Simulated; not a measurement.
# ScAg2: one candidate structure, part 2 of 3

Where does ScAg2 go from the start given, 2H molybdenite type (P6_3/mmc, No. 194)?

DFT PBE, scalar-relativistic, plane waves, PAW. The steps go on from the part before.

## Step 3: Rough relaxation on the coarse mesh

input.yaml

```yaml
crystal:
  lattice:
    - [3.1809699319, 0.0, 0.0]
    - [-1.590484966, 2.7548007697, 0.0]
    - [0.0, 0.0, 12.3726686166]
  atoms:
    - { symbol: Sc, position: [0.3333333333, 0.6666666667, 0.25] }
    - { symbol: Sc, position: [0.6666666667, 0.3333333333, 0.75] }
    - { symbol: Ag, position: [0.3333333333, 0.6666666667, 0.6275] }
    - { symbol: Ag, position: [0.6666666667, 0.3333333333, 0.1275] }
    - { symbol: Ag, position: [0.3333333333, 0.6666666667, 0.8725] }
    - { symbol: Ag, position: [0.6666666667, 0.3333333333, 0.3725] }
basis:
  ecutwfc: 420
kpoints:
  mp_grid: { grid: [6, 6, 2] }
hamiltonian:
  xc: pbe
scf:
  occupations: { method: gaussian, width: 0.1 }
  lower_state_search: "off"
output:
  forces: true
  stress: true
  eigenvalues: true
relax:
  adjacent_minimum: "off"
  f_tol: 0.04
  max_steps: 70
  cell: { stress_tol: 0.4 }
```

Command:

```bash
$ dft run input.yaml --threads 1 --pin off --max-ram 2560MiB --backend cpu --events-out ev --progress --plain --runs-dir out
```

The log of the run:

```text
Warning: RAYON_NUM_THREADS=1 ignored (pool sized by the plan → 1); use --threads N
Engine: dft, x86_64-unknown-linux-gnu
Pseudopotentials: kind: paw
Pseudopotential: Sc, paw, valence charge 11, recommended cutoff 420 eV (normal), Sc.paw
Pseudopotential: Ag, paw, valence charge 19, recommended cutoff 420 eV (normal), Ag.paw
Functional definition: PBE
  parameter kappa = 0.804
  parameter beta = 0.06672455060314922
  exchange = pbe_x(kappa = kappa, mu = beta*pi^2/3)
  correlation = pbe_c(beta = beta)
Crystal: 6 atoms, lattice volume = 108.421 Å³
Basis set: ecut = 420 eV, 2105 PW (Γ), exchange–correlation on 48×48×180 points (8 copies of the dense FFT grid, shifted against one another)
Bands: 59, of which v1, the nominal top of the filled ones, is band 49 counted from 1 (48 counted from 0)
Symmetry: 24 space group operations
Space group: P63/mmc (ITA 194), of the structure as read, at distance tolerance 4.8e-5 Å
k-points: 14 of 72
Non-local potential: Sc, projectors of the file, l = 0: 3, l = 1: 2, l = 2: 3, l = 3: 1
Non-local potential: Ag, projectors of the file, l = 0: 3, l = 1: 2, l = 2: 2, l = 3: 1
PAW form: soft (Blöchl's): semilocal exchange-correlation on the pseudo side does not see the compensation charge
PAW one-centre angular grid: Sc, 590 points (default); XC on 64 Gauss nodes
PAW one-centre angular grid: Ag, 590 points (default); XC on 64 Gauss nodes
Initial density: superposition of atomic densities (neutral atoms: chi_scale 0, normalization atom), corrected by the library's trained network
Initial wavefunctions: pseudopotential atomic-orbital guess
Functional: x = pbe(κ = 0.804, μ = 0.2195149727645171), c = pbe(β = 0.06672455060314922)
SCF iter   1: F=—  HF=-34626.281260 eV  |F-HF|=—  |Δ(HF+E_count)|=         —  Δρ=6.18e-3  dr2=6.24e-2  ethr=1.77e-3  ⟨swp⟩=4.9  Hψ=2539  notcnv=0  defer=1
preconditioner: auto → LDOS  [metal: Δε(μ)=0.055 eV  Ē_g=11.983 eV  σ=0.100 eV  W_gap=0.29  n_scr=40 (ndim 8)  ℏωp=28.1 eV  f_vac=0.017  D(μ)=6.03/eV (n_scr^D=66)  β→1.0]
SCF iter   2: F=—  HF=-34626.273792 eV  |F-HF|=—  |Δ(HF+E_count)|=   7.47e-3  Δρ=3.72e-3  dr2=2.15e-2  ethr=6.37e-5  ⟨swp⟩=2.0  Hψ=1321  notcnv=0  defer=9
SCF iter   3: F=—  HF=-34626.269830 eV  |F-HF|=—  |Δ(HF+E_count)|=   3.96e-3  Δρ=1.50e-3  dr2=4.34e-3  ethr=2.19e-5  ⟨swp⟩=2.3  Hψ=1239  notcnv=0  defer=9
SCF iter   4: F=—  HF=-34626.269141 eV  |F-HF|=—  |Δ(HF+E_count)|=   6.89e-4  Δρ=4.32e-4  dr2=4.84e-4  ethr=4.43e-6  ⟨swp⟩=2.2  Hψ=1104  notcnv=0  defer=9
SCF iter   5: F=—  HF=-34626.269103 eV  |F-HF|=—  |Δ(HF+E_count)|=   3.70e-5  Δρ=1.89e-4  dr2=4.63e-5  ethr=4.93e-7  ⟨swp⟩=2.1  Hψ=1056  notcnv=0  defer=9
SCF iter   6: F=—  HF=-34626.269125 eV  |F-HF|=—  |Δ(HF+E_count)|=   2.14e-5  Δρ=5.28e-5  dr2=5.99e-6  ethr=4.73e-8  ⟨swp⟩=2.0  Hψ=1110  notcnv=0  defer=9
SCF iter   7: F=—  HF=-34626.269124 eV  |F-HF|=—  |Δ(HF+E_count)|=   4.10e-7  Δρ=1.90e-5  dr2=8.07e-7  ethr=6.11e-9  ⟨swp⟩=1.9  Hψ=845  notcnv=0  defer=9
SCF iter   8: F=-34626.269124 eV  HF=-34626.269124 eV  |F-HF|=2.72e-9  |Δ(HF+E_count)|=   2.02e-8  Δρ=4.50e-6  dr2=1.58e-8  ethr=1.02e-10  ⟨swp⟩=7.4  Hψ=3212  notcnv=0
SCF 1 converged in 8 iterations: F = -34626.269124 eV  dr2 = 1.58e-8
relax step   1: F+E_penalty+E_count = -34626.26912450 eV  Δ(F+E_penalty+E_count) = +0.000e0 eV  max|allowed force component| = 6.313e0 eV/Å  Δτ_max = 0.0000 Å  P = +44.825 GPa  Ω = 108.421 Å³  (8 SCF iters, dr2 threshold 1.00e-7 eV, accepted)
Crystal: 6 atoms, lattice volume = 122.344 Å³
Basis set: ecut = 420 eV, 2419 PW (Γ), exchange–correlation on 48×48×180 points (8 copies of the dense FFT grid, shifted against one another)
Initial density: handed on by an earlier stage of this run
Initial wavefunctions: those handed on with the density
SCF iter   1: F=—  HF=-34632.876875 eV  |F-HF|=—  |Δ(HF+E_count)|=         —  Δρ=4.28e-2  dr2=5.47e0  ethr=3.10e-3  ⟨swp⟩=4.9  Hψ=2483  notcnv=0
preconditioner: auto → Kerker (q_TF=auto, 2.629 Å⁻¹)  [metal: Δε(μ)=0.015 eV  Ē_g=7.586 eV  σ=0.100 eV  W_gap=0.08  n_scr=40 (ndim 8)  ℏωp=23.7 eV  f_vac=0.002  D(μ)=5.23/eV (n_scr^D=52)]
SCF iter   2: F=—  HF=-34632.005167 eV  |F-HF|=—  |Δ(HF+E_count)|=   8.72e-1  Δρ=1.76e-2  dr2=9.42e-1  ethr=3.10e-3  ⟨swp⟩=3.2  Hψ=1436  notcnv=0  defer=49
SCF iter   3: F=—  HF=-34631.850938 eV  |F-HF|=—  |Δ(HF+E_count)|=   1.54e-1  Δρ=7.11e-3  dr2=9.99e-2  ethr=9.61e-4  ⟨swp⟩=2.1  Hψ=937  notcnv=0  defer=49
SCF iter   4: F=—  HF=-34631.836546 eV  |F-HF|=—  |Δ(HF+E_count)|=   1.44e-2  Δρ=1.75e-3  dr2=7.24e-3  ethr=1.02e-4  ⟨swp⟩=2.4  Hψ=1099  notcnv=0  defer=45
SCF iter   5: F=—  HF=-34631.835472 eV  |F-HF|=—  |Δ(HF+E_count)|=   1.07e-3  Δρ=5.40e-4  dr2=1.01e-3  ethr=7.38e-6  ⟨swp⟩=2.2  Hψ=953  notcnv=0  defer=45
SCF iter   6: F=—  HF=-34631.835381 eV  |F-HF|=—  |Δ(HF+E_count)|=   9.14e-5  Δρ=1.65e-4  dr2=5.58e-5  ethr=1.03e-6  ⟨swp⟩=2.5  Hψ=1120  notcnv=0  defer=45
SCF iter   7: F=—  HF=-34631.835430 eV  |F-HF|=—  |Δ(HF+E_count)|=   4.96e-5  Δρ=4.91e-5  dr2=5.14e-6  ethr=5.70e-8  ⟨swp⟩=2.4  Hψ=1137  notcnv=0  defer=45
SCF iter   8: F=-34631.835431 eV  HF=-34631.835431 eV  |F-HF|=5.73e-8  |Δ(HF+E_count)|=   7.53e-7  Δρ=1.43e-5  dr2=4.23e-7  ethr=6.12e-10  ⟨swp⟩=9.5  Hψ=3296  notcnv=0
SCF 2 converged in 8 iterations: F = -34631.835431 eV  dr2 = 4.23e-7
relax step   2: F+E_penalty+E_count = -34631.83543110 eV  Δ(F+E_penalty+E_count) = -5.566e0 eV  max|allowed force component| = 2.491e0 eV/Å  Δτ_max = 0.1948 Å  P = +12.515 GPa  Ω = 122.344 Å³  energy of the carried Pulay correction = -5.734e-3 eV  (8 SCF iters, dr2 threshold 6.00e-7 eV, accepted)
Crystal: 6 atoms, lattice volume = 120.686 Å³
iter 1 solved again at ethr=4.34e-4 eV; its pass at ethr=3.10e-3 eV (dr2=4.25e-1 eV) is discarded
SCF iter   1: F=—  HF=-34633.491909 eV  |F-HF|=—  |Δ(HF+E_count)|=         —  Δρ=1.81e-2  dr2=4.33e-1  ethr=4.34e-4  ⟨swp⟩=1.0  Hψ=3354  notcnv=0
preconditioner: auto → Resta (q_TF=auto, 2.635 Å⁻¹)  ε∞=14.7  [insulator: Δε(μ)=0.195 eV  Ē_g=6.452 eV  σ=0.100 eV  W_gap=0.53  n_scr=40 (ndim 8)  ℏωp=23.9 eV  f_vac=0.000  D(μ)=6.15/eV (n_scr^D=66)  ε∞_Penn≈14.7]
SCF iter   2: F=—  HF=-34633.405395 eV  |F-HF|=—  |Δ(HF+E_count)|=   8.65e-2  Δρ=1.01e-2  dr2=1.34e-1  ethr=4.34e-4  ⟨swp⟩=2.4  Hψ=1103  notcnv=0
SCF iter   3: F=—  HF=-34633.376537 eV  |F-HF|=—  |Δ(HF+E_count)|=   2.89e-2  Δρ=1.85e-3  dr2=7.51e-3  ethr=1.37e-4  ⟨swp⟩=2.0  Hψ=1312  notcnv=0
SCF iter   4: F=—  HF=-34633.375953 eV  |F-HF|=—  |Δ(HF+E_count)|=   5.84e-4  Δρ=6.83e-4  dr2=4.27e-4  ethr=7.67e-6  ⟨swp⟩=2.4  Hψ=1401  notcnv=0
SCF iter   5: F=—  HF=-34633.375888 eV  |F-HF|=—  |Δ(HF+E_count)|=   6.52e-5  Δρ=1.77e-4  dr2=3.11e-5  ethr=4.36e-7  ⟨swp⟩=2.0  Hψ=1424  notcnv=0
SCF iter   6: F=—  HF=-34633.375893 eV  |F-HF|=—  |Δ(HF+E_count)|=   4.34e-6  Δρ=5.26e-5  dr2=3.90e-6  ethr=3.17e-8  ⟨swp⟩=2.0  Hψ=1154  notcnv=0
SCF iter   7: F=-34633.375892 eV  HF=-34633.375892 eV  |F-HF|=6.11e-10  |Δ(HF+E_count)|=   6.23e-7  Δρ=8.05e-6  dr2=9.46e-8  ethr=6.12e-10  ⟨swp⟩=6.4  Hψ=3079  notcnv=0
SCF 3 converged in 7 iterations: F = -34633.375892 eV  dr2 = 9.46e-8
relax step   3: F+E_penalty+E_count = -34633.37589193 eV  Δ(F+E_penalty+E_count) = -1.540e0 eV  max|allowed force component| = 1.147e0 eV/Å  Δτ_max = 0.1945 Å  P = +4.655 GPa  Ω = 120.686 Å³  energy of the carried Pulay correction = -5.088e-3 eV  (7 SCF iters, dr2 threshold 6.00e-7 eV, accepted)
[... from here on, the SCF cycles and remarks between the steps are left out ...]
relax step   4: F+E_penalty+E_count = -34633.78911478 eV  Δ(F+E_penalty+E_count) = -4.132e-1 eV  max|allowed force component| = 2.069e-1 eV/Å  Δτ_max = 0.1133 Å  P = -2.381 GPa  Ω = 127.470 Å³  energy of the carried Pulay correction = -7.675e-3 eV  (8 SCF iters, dr2 threshold 6.00e-7 eV, accepted)
relax step   5: F+E_penalty+E_count = -34633.84196989 eV  Δ(F+E_penalty+E_count) = -5.286e-2 eV  max|allowed force component| = 3.646e-1 eV/Å  Δτ_max = 0.0893 Å  P = +1.121 GPa  Ω = 119.315 Å³  energy of the carried Pulay correction = -4.546e-3 eV  (7 SCF iters, dr2 threshold 6.00e-7 eV, accepted)
relax step   6: F+E_penalty+E_count = -34633.89563310 eV  Δ(F+E_penalty+E_count) = -5.366e-2 eV  max|allowed force component| = 1.070e-2 eV/Å  Δτ_max = 0.0435 Å  P = -0.480 GPa  Ω = 121.527 Å³  energy of the carried Pulay correction = -5.417e-3 eV  (6 SCF iters, dr2 threshold 6.00e-7 eV, accepted)
relax step   7: F+E_penalty+E_count = -34633.91896669 eV  Δ(F+E_penalty+E_count) = -2.333e-2 eV  max|allowed force component| = 2.093e-2 eV/Å  Δτ_max = 0.0002 Å  P = -0.300 GPa  Ω = 120.273 Å³  energy of the carried Pulay correction = -4.925e-3 eV  (6 SCF iters, dr2 threshold 6.00e-7 eV, accepted)
relax step   8: F+E_penalty+E_count = -34633.92533010 eV  Δ(F+E_penalty+E_count) = -6.363e-3 eV  max|allowed force component| = 4.950e-3 eV/Å  Δτ_max = 0.0034 Å  P = +0.051 GPa  Ω = 118.829 Å³  energy of the carried Pulay correction = -4.352e-3 eV  (6 SCF iters, dr2 threshold 6.00e-7 eV, accepted)
relax step   9: F+E_penalty+E_count = -34633.93695374 eV  Δ(F+E_penalty+E_count) = -1.162e-2 eV  max|allowed force component| = 3.829e-3 eV/Å  Δτ_max = 0.0000 Å  P = +0.245 GPa  Ω = 118.829 Å³  stress off target by 4.80e-1 GPa  SCF on the basis re-selected at this cell (its energy is not comparable with the rows above)  (6 SCF iters)
relax step  10: F+E_penalty+E_count = -34633.93731666 eV  Δ(F+E_penalty+E_count) = -3.629e-4 eV  max|allowed force component| = 1.642e-2 eV/Å  Δτ_max = 0.0024 Å  P = -0.166 GPa  Ω = 119.407 Å³  energy of the carried Pulay correction = -1.811e-4 eV  (6 SCF iters, dr2 threshold 5.76e-7 eV, accepted)
iter 1 solved again at ethr=7.84e-9 eV; its pass at ethr=3.10e-3 eV (dr2=7.69e-6 eV) is discarded
SCF iter   1: F=—  HF=-34633.937555 eV  |F-HF|=—  |Δ(HF+E_count)|=         —  Δρ=1.49e-5  dr2=7.45e-8  ethr=7.84e-9  ⟨swp⟩=3.2  Hψ=4495  notcnv=0
preconditioner: auto → Kerker (q_TF=auto, 2.640 Å⁻¹)  [metal: Δε(μ)=0.009 eV  Ē_g=6.035 eV  σ=0.100 eV  W_gap=0.05  n_scr=40 (ndim 8)  ℏωp=24.0 eV  f_vac=0.000  D(μ)=7.88/eV (n_scr^D=80)]
SCF iter   2: F=—  HF=-34633.937504 eV  |F-HF|=—  |Δ(HF+E_count)|=   5.15e-5  Δρ=7.64e-6  dr2=2.78e-8  ethr=7.60e-11  ⟨swp⟩=2.0  Hψ=1291  notcnv=0
iter 3 did not close the SCF: its close was put off for the readings that it lacked (scf_convergence_deferred on its scf_iter line)
SCF iter   3: F=-34633.937504 eV  HF=-34633.937504 eV  |F-HF|=1.01e-9  |Δ(HF+E_count)|=   2.52e-8  Δρ=1.33e-6  dr2=3.19e-9  ethr=2.84e-11  ⟨swp⟩=2.3  Hψ=1259  notcnv=0
iter 4 did not close the SCF: its close was put off for the readings that it lacked (scf_convergence_deferred on its scf_iter line)
SCF iter   4: F=-34633.937504 eV  HF=-34633.937504 eV  |F-HF|=2.26e-10  |Δ(HF+E_count)|=  8.00e-11  Δρ=4.99e-7  dr2=5.70e-10  ethr=3.25e-12  ⟨swp⟩=1.0  Hψ=826  notcnv=0
iter 5 did not close the SCF: its close was put off for the readings that it lacked (scf_convergence_deferred on its scf_iter line)
SCF iter   5: F=-34633.937504 eV  HF=-34633.937504 eV  |F-HF|=7.28e-12  |Δ(HF+E_count)|=    0.00e0  Δρ=8.35e-8  dr2=7.15e-12  ethr=1.00e-12  ⟨swp⟩=2.2  Hψ=1055  notcnv=0
SCF iter   6: F=-34633.937504 eV  HF=-34633.937504 eV  |F-HF|=7.28e-12  |Δ(HF+E_count)|=  7.28e-12  Δρ=2.27e-8  dr2=6.94e-13  ethr=1.00e-12  ⟨swp⟩=1.1  Hψ=1720  notcnv=0
SCF 11 converged in 6 iterations: F = -34633.937504 eV  dr2 = 6.94e-13
relax step  11: F+E_penalty+E_count = -34633.93750366 eV  Δ(F+E_penalty+E_count) = -1.870e-4 eV  max|allowed force component| = 1.641e-2 eV/Å  Δτ_max = 0.0000 Å  P = -0.167 GPa  Ω = 119.407 Å³  stress off target by 1.72e-1 GPa  SCF on the basis re-selected at this cell (its energy is not comparable with the rows above)  (6 SCF iters)
basis re-selected at this cell: Δ(F+E_penalty+E_count) = -1.870e-4 eV, ΔP = -0.002 GPa vs the last step (what re-selecting the basis moved, of the pressure what is left beyond the Pulay correction that the steps carried, after the strain that the cell walked since its last selection, with what the two solves' SCF thresholds leave and, on support functions, any second-order correction that the steps lacked; it is no measure of the basis error at this ecutwfc). This SCF's stress stands 1.72e-1 GPa from its target on what of the cell is left free (relax.cell.stress_tol is 4.00e-1 GPa) and its largest allowed force component is 1.64e-2 eV/Å (relax.f_tol is 4.00e-2 eV/Å): within both
SCF converged after 6 iterations
Free energy (F): -34633.937504 eV
Harris-Foulkes:  -34633.937504 eV  (|F-HF|=7.28e-12)
Internal energy: -34633.898103 eV  (E = F + TS)
E sigma→0 (E₀):  -34633.917803 eV
Entropy (-TS):   -0.039401 eV (-6.567 meV/atom)
Fermi energy:    13.782359 eV
--- Per-component energies (eV) ---
  E_band       = -1456.439873
  E_kinetic    = 2630.002617
  E_local      = -12353.124807  (includes V_loc(G=0)·N_el)
  E_nonlocal   = 485.018881
  E_hartree    = 5428.040198
  E_xc         = -948.104736
  E_vxc        = -1197.753271  (∫ρ·V_xc dr)
  E_paw        = -17517.728482  (= ΣΔE_a)
  E_vpaw       = -1876.664894  (= ΣTr[D̂ρ^β])
  E_aug_tail   = 0.001276  (compensation charges beyond the density's cutoff)
  E_ewald      = -12358.003050
  E_smearing   = -0.039401  (= −TS)
  E_closure    = 0.000000  (closes the sum)
  Σ components = -34633.937504   (vs F -34633.937504, Δ=0.00e0)
--- Forces (eV/Å), atoms counted from 1 ---
  atom   1  Sc     0.00000000    -0.00000000    -0.00000000
  atom   2  Sc     0.00000000     0.00000000     0.00000000
  atom   3  Ag    -0.00000000     0.00000000     0.01640715
  atom   4  Ag     0.00000000    -0.00000000     0.01640715
  atom   5  Ag    -0.00000000    -0.00000000    -0.01640715
  atom   6  Ag     0.00000000    -0.00000000    -0.01640715
  max |Σ_I F_I| component: 2.54e-17 eV/Å
--- Stress (GPa, compression-positive) ---
       -0.172080      -0.000000       0.000000
       -0.000000      -0.172080      -0.000000
        0.000000      -0.000000      -0.157073
  P = ⅓ Tr σ = -0.1671 GPa (-1.671 kbar)
--- Band table (eV; the first three rows and the last of 14) ---
  k-point 0: bands = ["-78.2868", "-78.2868", "-78.2809", "-78.2809", "-41.8344", "-41.8342", "-41.7778", "-41.7775", "-41.7057", "-41.7057", "-41.7056", "-41.7056", "-41.6945", "-41.6945", "-41.6945", "-41.6945", "-35.7999", "-35.7999", "-14.4496", "-14.4495", "-14.1901", "-14.1901", "-14.1901", "-14.1901", "6.9801", "7.5130", "7.9189", "8.0455", "8.5190", "8.7496", "9.1197", "9.1316", "9.1316", "9.1540", "9.1540", "9.1776", "9.1776", "9.1880", "9.1880", "9.6791", "9.6791", "9.7009", "9.7009", "10.1046", "10.1046", "10.1277", "10.1277", "10.8695", "10.8909", "13.3806", "14.1336", "14.4660", "15.3942", "15.3942", "15.4142", "15.4142", "16.9323", "16.9323", "16.9401"]
  k-point 1: bands = ["-78.2868", "-78.2868", "-78.2809", "-78.2809", "-41.8343", "-41.8343", "-41.7776", "-41.7776", "-41.7056", "-41.7056", "-41.7056", "-41.7056", "-41.6945", "-41.6945", "-41.6945", "-41.6945", "-35.7999", "-35.7999", "-14.4495", "-14.4495", "-14.1901", "-14.1901", "-14.1901", "-14.1901", "7.1758", "7.1758", "8.0143", "8.0143", "8.7121", "8.7121", "9.1423", "9.1423", "9.1423", "9.1423", "9.1831", "9.1831", "9.1831", "9.1831", "9.5776", "9.5776", "9.6901", "9.6901", "9.6901", "9.6901", "10.1163", "10.1163", "10.1163", "10.1163", "12.4114", "12.4114", "14.3784", "14.3784", "15.4042", "15.4042", "15.4042", "15.4042", "16.9363", "16.9363", "16.9363"]
  k-point 2: bands = ["-78.2855", "-78.2855", "-78.2803", "-78.2803", "-41.8302", "-41.8300", "-41.7808", "-41.7806", "-41.7166", "-41.7166", "-41.7096", "-41.7096", "-41.7067", "-41.7067", "-41.6970", "-41.6970", "-35.7823", "-35.7823", "-14.4306", "-14.4306", "-14.3123", "-14.3123", "-14.2178", "-14.2178", "7.6009", "8.0469", "8.2878", "8.3512", "8.5553", "8.8972", "8.9247", "9.0463", "9.0704", "9.1543", "9.2781", "9.2819", "9.2924", "9.3852", "9.4107", "9.4222", "9.4677", "9.7015", "9.7372", "9.8771", "9.8945", "10.1337", "10.1419", "11.2525", "11.8987", "13.7864", "14.3794", "14.7603", "14.9525", "15.2176", "15.8854", "15.9050", "16.7369", "16.8013", "16.8089"]
  k-point 13: bands = ["-78.2798", "-78.2798", "-78.2798", "-78.2798", "-41.8040", "-41.8040", "-41.8039", "-41.8039", "-41.7444", "-41.7444", "-41.7309", "-41.7309", "-41.7309", "-41.7309", "-41.7254", "-41.7254", "-35.7203", "-35.7203", "-14.5235", "-14.5235", "-14.5208", "-14.5208", "-14.3639", "-14.3639", "8.4213", "8.4213", "8.6249", "8.6249", "8.6264", "8.6264", "9.0170", "9.0170", "9.1534", "9.1534", "9.2028", "9.2028", "9.2860", "9.2860", "9.8537", "9.8537", "9.9233", "9.9233", "9.9727", "9.9727", "13.7778", "13.7778", "14.0170", "14.0170", "14.0434", "14.0434", "14.6309", "14.6309", "15.3532", "15.3532", "16.4582", "16.4582", "17.5962", "17.5962", "17.7213"]
--- Relaxed structure (9 steps of the walk, 9 accepted, 2 SCFs on fresh bases) ---
  F+E_penalty+E_count = -34633.93750366 eV   max|allowed force component| = 1.641e-2 eV/Å   (the final SCF, on the basis selected at the relaxed cell)
  cell:  # Å, volume = 119.4065 Å³
    - [3.1135538978149238, 2.825575291652048e-11, -4.710862552320633e-34]
    - [-1.5567769489319319, 2.6964167715456546, -8.214769574038157e-34]
    - [-1.8323323547427363e-33, -4.747406555469817e-33, 14.222783497208246]
  atoms:
    - { symbol: Sc, position: [0.33333333333333337, 0.6666666666666665, 0.24999999999999997] }
    - { symbol: Sc, position: [0.6666666666666667, 0.3333333333333333, 0.7499999999999999] }
    - { symbol: Ag, position: [0.33333333333333337, 0.6666666666666665, 0.5827182767133936] }
    - { symbol: Ag, position: [0.6666666666666667, 0.3333333333333333, 0.08271827671339359] }
    - { symbol: Ag, position: [0.33333333333333337, 0.6666666666666665, 0.9172817232866061] }
    - { symbol: Ag, position: [0.6666666666666667, 0.3333333333333333, 0.4172817232866063] }
```

It took 29 s on 1 thread of Intel Xeon 6975P-C (Granite Rapids), shared host; peak memory 0.48 GiB.

Step by step:

| step | E - E(step 1) (eV/cell) | largest force component (eV/Å) | pressure (GPa) | volume (Å³) |
| --- | --- | --- | --- | --- |
| 1 | 0.0000 | 6.3129 | 44.83 | 108.42 |
| 2 | -5.5663 | 2.4912 | 12.52 | 122.34 |
| 3 | -7.1068 | 1.1468 | 4.65 | 120.69 |
| 4 | -7.5200 | 0.2069 | -2.38 | 127.47 |
| 5 | -7.5728 | 0.3646 | 1.12 | 119.31 |
| 6 | -7.6265 | 0.0107 | -0.48 | 121.53 |
| 7 | -7.6498 | 0.0209 | -0.30 | 120.27 |
| 8 | -7.6562 | 0.0050 | 0.05 | 118.83 |
| 9 | -7.6678 | 0.0038 | 0.25 | 118.83 |
| 10 | -7.6682 | 0.0164 | -0.17 | 119.41 |
| 11 | -7.6684 | 0.0164 | -0.17 | 119.41 |

Step 1 is the start. Steps 9, 11 each repeat the geometry before them on a plane-wave basis chosen anew, so the energy can jump there without any move.

|  | before | after | change |
| --- | --- | --- | --- |
| a (Å) | 3.181 | 3.114 | -2.1 % |
| b (Å) | 3.181 | 3.114 | -2.1 % |
| c (Å) | 12.373 | 14.223 | +15.0 % |
| volume (Å³/atom) | 18.07 | 19.90 | +10.1 % |
| shortest distance (Å) | 2.381 | 2.961 | +24.4 % |
| space group (0.01 Å) | P6_3/mmc | P6_3/mmc | same |

Forces and stress were held to the start's 24 operations: a distortion of lower symmetry was not tested.

(Part 2 of 3 ends here.)
